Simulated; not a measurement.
**BH4Cl: search for a transition state**

Is there a first-order saddle for this four-centre ligand exchange, which should form B1–H6, Cl2–H5 and break B1–Cl2, H5–H6, and which two structures does it connect?

Method: PBE0-D4, def2-SVP first, then def2-TZVP; program: unnamed code, Gaussian basis.

152 further runs of the same task are left out: 152 set aside as unsound or not needed.

### Step 1. The starting structure

The guess: 6 atoms, charge 0, spin multiplicity 1.

Atoms are counted from 1 here; the program's logs count them from 0.

Bond lengths: B1–Cl2 2.015 Å, B1–H3 1.173 Å, B1–H4 1.173 Å, B1–H5 1.347 Å, B1–H6 1.277 Å. Angles: Cl2–B1–H3 106.4°, Cl2–B1–H4 106.4°, Cl2–B1–H5 59.0°, Cl2–B1–H6 108.2°, H3–B1–H4 118.7°, H3–B1–H5 120.6°, H3–B1–H6 108.4°, H4–B1–H5 120.6°, H4–B1–H6 108.4°, H5–B1–H6 49.1°.

Coordinates:

```xyz
6

B     0.0237   -0.3504    0.0658
Cl    0.8447    1.0625   -1.1123
H    -0.5163   -1.1065   -0.6505
H     0.8848   -0.7472    0.7568
H    -0.3787    0.9335    0.1388
H    -0.8582    0.2081    0.8014
```

Distances that are to change: B1–H6 1.28 Å, Cl2–H5 1.75 Å, B1–Cl2 2.01 Å, H5–H6 1.09 Å.

### Step 2. Constrained relaxation of the guess

File hold/in.yaml:

```yaml
crystal:
  periodic: [false, false, false]
  atoms:
    - {symbol: B, position_ang: [0.023700, -0.350400, 0.065800]}
    - {symbol: Cl, position_ang: [0.844700, 1.062500, -1.112300]}
    - {symbol: H, position_ang: [-0.516300, -1.106500, -0.650500]}
    - {symbol: H, position_ang: [0.884800, -0.747200, 0.756800]}
    - {symbol: H, position_ang: [-0.378700, 0.933500, 0.138800]}
    - {symbol: H, position_ang: [-0.858200, 0.208100, 0.801400]}
basis:
  gaussian: {orbitals: def2-SVP}
hamiltonian: {xc: pbe0, dispersion: d4}
relax: {f_tol: 0.04, max_steps: 150, escape_saddle: false, constraints: [{distance: [0, 5]}, {distance: [1, 4]}, {distance: [0, 1]}, {distance: [4, 5]}]}
```

Command:

```console
> dft run in.yaml --threads 2 --pin off --events-out ev --progress --plain --max-ram 4352MiB
```

The runs that follow: A starting Hessian; Saddle search in the small basis; Saddle search in triple zeta; Vibrations at the point found; Relaxing after a step of 0.30 Å one way along the mode; Relaxing after a step of 0.30 Å the other way along the mode.

What does the calculation give? Wanted: imaginary mode; barrier from the start side; barrier from the end side; energy of the step; pairs that change; zero-point energy at the saddle.

**Answer**, as computed:

```
                       quantity                                                     value
                 imaginary mode                                                 598i cm⁻¹
    barrier from the start side                                               90.2 kJ/mol
      barrier from the end side                                               24.6 kJ/mol
             energy of the step                                              +65.5 kJ/mol
              pairs that change  B1–H6 formed, Cl2–H5 formed, B1–Cl2 broken, H5–H6 broken
zero-point energy at the saddle                                                  0.986 eV
```

What this shows: The point has a single imaginary mode (598i cm⁻¹), as a transition state must. It joins the planned start and end. At PBE0-D4/def2-TZVP the electronic barrier is 90.2 kJ/mol, about 36 kT at 298 K, and the step runs 65.5 kJ/mol uphill. A step off the saddle overshot and began above it in energy, so the link to its end is likely but not proven. The ends are the nearest minima, not always the lowest complexes.

Time and hardware: 160 of the runs behind this (inputs of 2 to 6 atoms) took 0.05 to 22 s of wall time each (median 0.78 s), on 2 threads of Arm Neoverse V1. Of these: PBE0-D4/def2-SVP (5 runs, 6 atoms), 0.4 to 9 s each; PBE0-D4/def2-TZVPP (7 runs, 2 to 6 atoms), 0.1 to 1.1 s each; PBE0-D4/def2-TZVP relaxation (4 runs, 2 to 4 atoms), 0.15 to 3.1 s each; PBE0-D4/def2-TZVP vibrational analysis (7 runs, 2 to 6 atoms), 0.25 to 22 s each; PBE0-D4/def2-TZVP (2 runs, 6 atoms), 9 to 22 s each. The times give a sense of scale, and aren't a controlled comparison. The hosts were shared with other jobs. The program was a development build.
